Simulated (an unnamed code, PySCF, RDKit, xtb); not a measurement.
# C3H5Na: from the formula to a structure, part 3 of 3

Task: start from the formula C3H5Na, draw up candidate structures, narrow them down in stages, and characterise the one that lies lowest at 298.15 K.

xtb, the unnamed code and PySCF; isolated molecules. The steps go on from the part before.

### Step 15. Electronic excitations (TD-CAM-B3LYP/def2-SVPD)

An in-house driver calls PySCF's response routines at TD-CAM-B3LYP/def2-SVPD; it has no typed input.

The program printed:

```text
coarse grid: 7984 points
cycle   1  E = -279.2622507363  dE =  2.572e-01  |g| = 4.098e-01  |ddm| = 3.857e+00
cycle   2  E = -279.2712157984  dE = -8.965e-03  |g| = 4.049e-01  |ddm| = 1.296e+00
cycle   3  E = -279.3174719678  dE = -4.626e-02  |g| = 1.744e-02  |ddm| = 5.712e-01
cycle   4  E = -279.3175918668  dE = -1.199e-04  |g| = 1.391e-02  |ddm| = 7.986e-02
cycle   5  E = -279.3176426394  dE = -5.077e-05  |g| = 2.327e-03  |ddm| = 2.098e-02
cycle   6  E = -279.3176454957  dE = -2.856e-06  |g| = 6.263e-04  |ddm| = 9.114e-03
final grid: 71800 points
cycle   7  E = -279.3547843442  dE = -1.687e-05  |g| = 1.975e-03  |ddm| = 4.491e-02
cycle   8  E = -279.3547846145  dE = -2.703e-07  |g| = 1.847e-03  |ddm| = 6.996e-03
cycle   9  E = -279.3547855729  dE = -9.584e-07  |g| = 1.114e-04  |ddm| = 2.473e-03
cycle  10  E = -279.3547855796  dE = -6.695e-09  |g| = 8.524e-05  |ddm| = 5.795e-04
cycle  11  E = -279.3547855816  dE = -2.051e-09  |g| = 1.364e-05  |ddm| = 1.441e-04
cycle  12  E = -279.3547855818  dE = -1.758e-10  |g| = 7.625e-06  |ddm| = 1.013e-04
converged SCF energy = -279.3547855818

Static polarisability (au): isotropic 64.268, principal 45.790 60.741 86.273

Singlet excitations
state   eV       nm        f      main configurations
  1   1.7861    694.2   0.02022   H->L 0.96
  2   3.2973    376.0   0.00013   H->L+1 0.93
  3   3.7416    331.4   0.10213   H->L+2 0.97
  4   3.9009    317.8   0.00004   H->L+3 0.85, H->L+4 0.09
  5   4.6597    266.1   0.07661   H->L+4 0.63, H->L+5 0.26
  6   4.9943    248.3   0.05052   H->L+5 0.65, H->L+4 0.23
  7   5.4914    225.8   0.21332   H->L+6 0.83, H->L+8 0.11
  8   5.7135    217.0   0.01704   H->L+7 0.81, H->L+9 0.15

Triplet excitations (Tamm-Dancoff, eV): 1.7024 3.1040 3.4676
```

The roots found:

```csv
excited state,energy (eV),strength
1,1.786,0.0202
2,3.297,0.0001
3,3.742,0.1021
4,3.901,0.0000
5,4.660,0.0766
6,4.994,0.0505
7,5.491,0.2133
8,5.713,0.0170
```

### Step 16. NMR shieldings (GIAO PBE0/pcSseg-1)

An in-house driver calls PySCF's response routines at GIAO PBE0/pcSseg-1; it has no typed input.

The program printed:

```text
coarse grid: 7984 points
cycle   1  E = -279.2029638855  dE =  2.374e-01  |g| = 4.946e-01  |ddm| = 2.505e+00
cycle   2  E = -279.1578740688  dE =  4.509e-02  |g| = 6.422e-01  |ddm| = 1.103e+00
cycle   3  E = -279.2792936609  dE = -1.214e-01  |g| = 3.224e-02  |ddm| = 6.336e-01
cycle   4  E = -279.2793985561  dE = -1.049e-04  |g| = 2.688e-02  |ddm| = 4.569e-02
cycle   5  E = -279.2795750688  dE = -1.765e-04  |g| = 2.278e-03  |ddm| = 2.004e-02
cycle   6  E = -279.2795764299  dE = -1.361e-06  |g| = 4.184e-04  |ddm| = 4.076e-03
final grid: 71800 points
cycle   7  E = -279.3046130309  dE = -1.641e-05  |g| = 5.928e-03  |ddm| = 1.671e-02
cycle   8  E = -279.3046088755  dE =  4.155e-06  |g| = 6.953e-03  |ddm| = 1.062e-02
cycle   9  E = -279.3046217588  dE = -1.288e-05  |g| = 5.081e-04  |ddm| = 6.140e-03
cycle  10  E = -279.3046218066  dE = -4.773e-08  |g| = 1.501e-04  |ddm| = 4.592e-04
cycle  11  E = -279.3046218116  dE = -5.015e-09  |g| = 5.024e-05  |ddm| = 1.459e-04
cycle  12  E = -279.3046218121  dE = -5.275e-10  |g| = 1.569e-05  |ddm| = 5.538e-05
converged SCF energy = -279.3046218121

GIAO shielding tensors (ppm)
atom      isotropic    diamagn.    paramagn.     s11        s22        s33       span
  0 C      132.255     252.172    -119.918     48.845    153.269    194.650    145.805
  1 C       12.589     251.677    -239.087   -144.012     22.279    159.501    303.513
  2 C      132.291     252.056    -119.765     48.903    153.278    194.693    145.790
  3 Na     512.510     628.030    -115.520    469.198    507.947    560.384     91.187
  4 H       27.219      30.580      -3.361     25.526     26.651     29.479      3.953
  5 H       29.273      30.285      -1.012     26.296     26.880     34.642      8.346
  6 H       23.141      31.699      -8.557     17.976     24.772     26.676      8.700
  7 H       29.274      30.857      -1.583     26.296     26.882     34.644      8.347
  8 H       27.220      30.839      -3.619     25.529     26.652     29.479      3.950
```

Isotropic shieldings (absolute, not shifts):

```csv
atoms,shielding (ppm)
C1,132.3
C2,12.6
C3,132.3
Na4,512.5
H5,27.22
H6,29.27
H7,23.14
H8,29.27
H9,27.22
```

### Step 17. The cation at the same geometry (PBE0/def2-TZVPD)

input.yaml reads:

```yaml
crystal:
  periodic: [false, false, false]
  atoms:
    - {symbol: C, position_ang: [-1.228365, 1.311994, 0.581966]}
    - {symbol: C, position_ang: [-0.352829, 0.387853, -0.002309]}
    - {symbol: C, position_ang: [0.902753, 0.602690, -0.585013]}
    - {symbol: Na, position_ang: [0.942578, 1.369796, 1.765699]}
    - {symbol: H, position_ang: [-1.153264, 2.374919, 0.305888]}
    - {symbol: H, position_ang: [-2.207283, 0.984184, 0.937938]}
    - {symbol: H, position_ang: [-0.632183, -0.670132, 0.130613]}
    - {symbol: H, position_ang: [1.433178, -0.227586, -1.055916]}
    - {symbol: H, position_ang: [1.158413, 1.605408, -0.960336]}
basis:
  gaussian:
    orbitals: def2-TZVPD
hamiltonian:
  xc: {name: PBE0}
magnetization:
  spin_polarized: true
  initial_magnetization: 1
total_charge: 1
```

Launch:

```bash
$ dft run input.yaml --threads 2 --pin off --max-ram 4350MiB --events-out events.jsonl --progress --plain --runs-dir runs
```

The program printed (excerpt; [...] marks lines left out):

```text
Warning: RAYON_NUM_THREADS=2 ignored (pool sized by the plan → 2); use --threads N
[... 2 set-up lines as earlier in the session ...]
[...]
1107 factors; their error is unknown
[...]
mean field -7596.09270211 eV, -279.1512579858 hartree, gradient 1.2e-5 eV, S^2 0.791900; 0 other end points of the search recorded, 0 dependent functions left out
reference -7596.09273666 eV, -279.1512592558 hartree; 17, 16 occupied and 174, 175 virtual orbitals, 1107 factors
Total energy: -7596.09273666 eV, -279.1512592558 hartree
```

Run time: 6.6 s. Hardware: 2 threads of Arm Neoverse V1, shared host.

Difference from the parent: 5.93 eV.

### Step 18. The anion at the same geometry (PBE0/def2-TZVPD)

Edit input.yaml of step 17 so:

```diff
@@ -15,4 +15,3 @@
     orbitals: def2-TZVPD
-hamiltonian:
-  xc: {name: PBE0}
+total_charge: -1
 magnetization:
@@ -20,2 +19,5 @@
   initial_magnetization: 1
-total_charge: 1
+hamiltonian:
+  xc: pbe0
+scf:
+  lower_state_search: "off"
```

Launch:

```bash
$ dft run input.yaml --threads 2 --pin off --max-ram 4350MiB --events-out events.jsonl --progress --plain --runs-dir runs
```

The program printed (excerpt; [...] marks lines left out):

```text
Warning: RAYON_NUM_THREADS=2 ignored (pool sized by the plan → 2); use --threads N
[... 2 set-up lines as earlier in the session ...]
[...]
1107 factors; their error is unknown
[...]
mean field -7602.46972810 eV, -279.3856093688 hartree, gradient 2.5e-6 eV, S^2 0.750632; 0 other end points of the search recorded, 0 dependent functions left out
reference -7602.46980827 eV, -279.3856123148 hartree; 18, 17 occupied and 173, 174 virtual orbitals, 1107 factors
Total energy: -7602.46980827 eV, -279.3856123148 hartree
Checks for a lower state left out: stability, starts, cluster_reference, orbital_swaps, neighbouring_geometries, increment
```

It took 5.4 s on 2 threads of Arm Neoverse V1, shared host.

Parent less the species with the added electron: 0.45 eV.

### Step 19. The triplet at the same geometry (PBE0/def2-TZVPD)

input.yaml reads:

```yaml
crystal:
  periodic: [false, false, false]
  atoms:
    - symbol: C
      position_ang: [-1.228365, 1.311994, 0.581966]
    - symbol: C
      position_ang: [-0.352829, 0.387853, -0.002309]
    - symbol: C
      position_ang: [0.902753, 0.602690, -0.585013]
    - symbol: Na
      position_ang: [0.942578, 1.369796, 1.765699]
    - symbol: H
      position_ang: [-1.153264, 2.374919, 0.305888]
    - symbol: H
      position_ang: [-2.207283, 0.984184, 0.937938]
    - symbol: H
      position_ang: [-0.632183, -0.670132, 0.130613]
    - symbol: H
      position_ang: [1.433178, -0.227586, -1.055916]
    - symbol: H
      position_ang: [1.158413, 1.605408, -0.960336]
basis:
  gaussian: {orbitals: def2-TZVPD}
magnetization: {spin_polarized: true, initial_magnetization: 2}
hamiltonian: {xc: pbe0}
```

Launch:

```bash
$ dft run input.yaml --threads 2 --pin off --max-ram 4350MiB --events-out events.jsonl --progress --plain --runs-dir runs
```

The program printed (excerpt; [...] marks lines left out):

```text
Warning: RAYON_NUM_THREADS=2 ignored (pool sized by the plan → 2); use --threads N
[... 2 set-up lines as earlier in the session ...]
[...]
1107 factors; their error is unknown
[...]
mean field -7600.31672784 eV, -279.3064880685 hartree, gradient 3.2e-5 eV, S^2 2.027902; 2 other end points of the search recorded, 0 dependent functions left out
reference -7600.31679869 eV, -279.3064906723 hartree; 18, 16 occupied and 173, 175 virtual orbitals, 1107 factors
Total energy: -7600.31679869 eV, -279.3064906723 hartree
```

It took 9.6 s on 2 threads of Arm Neoverse V1, shared host.

It lies 1.71 eV above the singlet.

### Step 20. Stability of the closed-shell solution (PBE0/def2-SVP)

calc.py reads:

```python
# C3H5Na
from pyscf import gto, dft

system = gto.Mole()
system.atom = '''
C     -1.228365     1.311994     0.581966
C     -0.352829     0.387853    -0.002309
C      0.902753     0.602690    -0.585013
Na     0.942578     1.369796     1.765699
H     -1.153264     2.374919     0.305888
H     -2.207283     0.984184     0.937938
H     -0.632183    -0.670132     0.130613
H      1.433178    -0.227586    -1.055916
H      1.158413     1.605408    -0.960336
'''
system.verbose = 3
system.spin = 0
system.charge = 0
system.basis = 'def2-svp'
system.max_memory = 3100
system.build()

myscf = dft.RKS(system)
myscf.xc = 'pbe0'
myscf = myscf.density_fit(auxbasis='def2-universal-jkfit')
myscf.grids.level = 3
myscf.max_cycle = 100
myscf.kernel()
if not myscf.converged:
    myscf = myscf.newton().run(myscf.mo_coeff, myscf.mo_occ)

energy = myscf.e_tot
print(f'total energy: {energy:.8f} hartree')
mo_i, mo_e, stable_i, stable_e = myscf.stability(internal=True, external=True, return_status=True)
print('stable: internal', stable_i, 'external', stable_e)
```

Launch:

```bash
$ OMP_NUM_THREADS=2 python calc.py
```

The program printed:

```text
converged SCF energy = -279.182337179675
total energy: -279.18233718 hartree
<class 'pyscf.df.df_jk.DFRKS'> wavefunction is stable in the internal stability analysis
<class 'pyscf.df.df_jk.DFRKS'> wavefunction is stable in the real -> complex stability analysis
<class 'pyscf.df.df_jk.DFRKS'> wavefunction is stable in the RHF/RKS -> UHF/UKS stability analysis
stable: internal True external True
```

### Step 21. What came out

This closing draws on all 3 parts.

| quantity | value |
| --- | --- |
| lowest structure found | [CH2]1[CH]2[CH2][Na]12 ‡, singlet, Cs |
| next finalist | [CH3][CH][CH][Na] ‡, singlet, 8.0 kcal/mol higher in G |
| share at equilibrium, among the finalists | 100.0 % |
| funnel | 43 starts, 25 minima at GFN2-xTB, 13 screening runs, 1 rescued, 6 relaxed, 3 ranked |
| harmonic wavenumbers, lowest and highest (PBE0-D3(BJ)/def2-SVP) | 184 and 3243 cm⁻¹ |
| rotational constants, same geometry | 0.2833, 0.2073, 0.1346 cm⁻¹ |
| dipole moment (PBE0/def2-TZVPD) | 6.09 D |
| HOMO energy (PBE0/def2-TZVPD) | -4.06 eV |
| LUMO energy (PBE0/def2-TZVPD) | -1.31 eV |
| HOMO–LUMO gap (PBE0/def2-TZVPD) | 2.74 eV |
| lowest excitation (TD-CAM-B3LYP/def2-SVPD) | 1.79 eV (f = 0.020) |
| strongest of the states computed, same level | 5.49 eV (f = 0.213) |
| lowest triplet excitation, same level, Tamm-Dancoff | 1.70 eV |
| vertical ionisation energy | 5.93 eV |
| vertical electron affinity | 0.45 eV |
| vertical triplet less singlet | +1.71 eV |

In words: The lowest structure found is `[CH2]1[CH]2[CH2][Na]12` ‡. The margin of 8.0 kcal/mol over the next finalist is beyond the usual error of the last level; it says nothing of structures that weren't ranked. r2SCAN-D4/def2-SVP, PBE0-D3(BJ)/def2-SVP, HF/def2-TZVP and MP2/def2-TZVP already put its bonding pattern lowest among the structures in one piece. The search is not exhaustive (a finite list of starts, one conformer a finalist), so a lower isomer can't be ruled out. Patterns outside the rules of the enumeration were met only by chance. Bonds to the alkali or alkaline-earth atom are largely ionic, and its place along soft bends is ill-defined. The lowest isomer need not be the one that is made and kept in a bottle, which depends on barriers.

‡ marks the bonded skeleton alone, with all bonds drawn single: no Lewis structure was assigned that passes a check against the bond lengths.
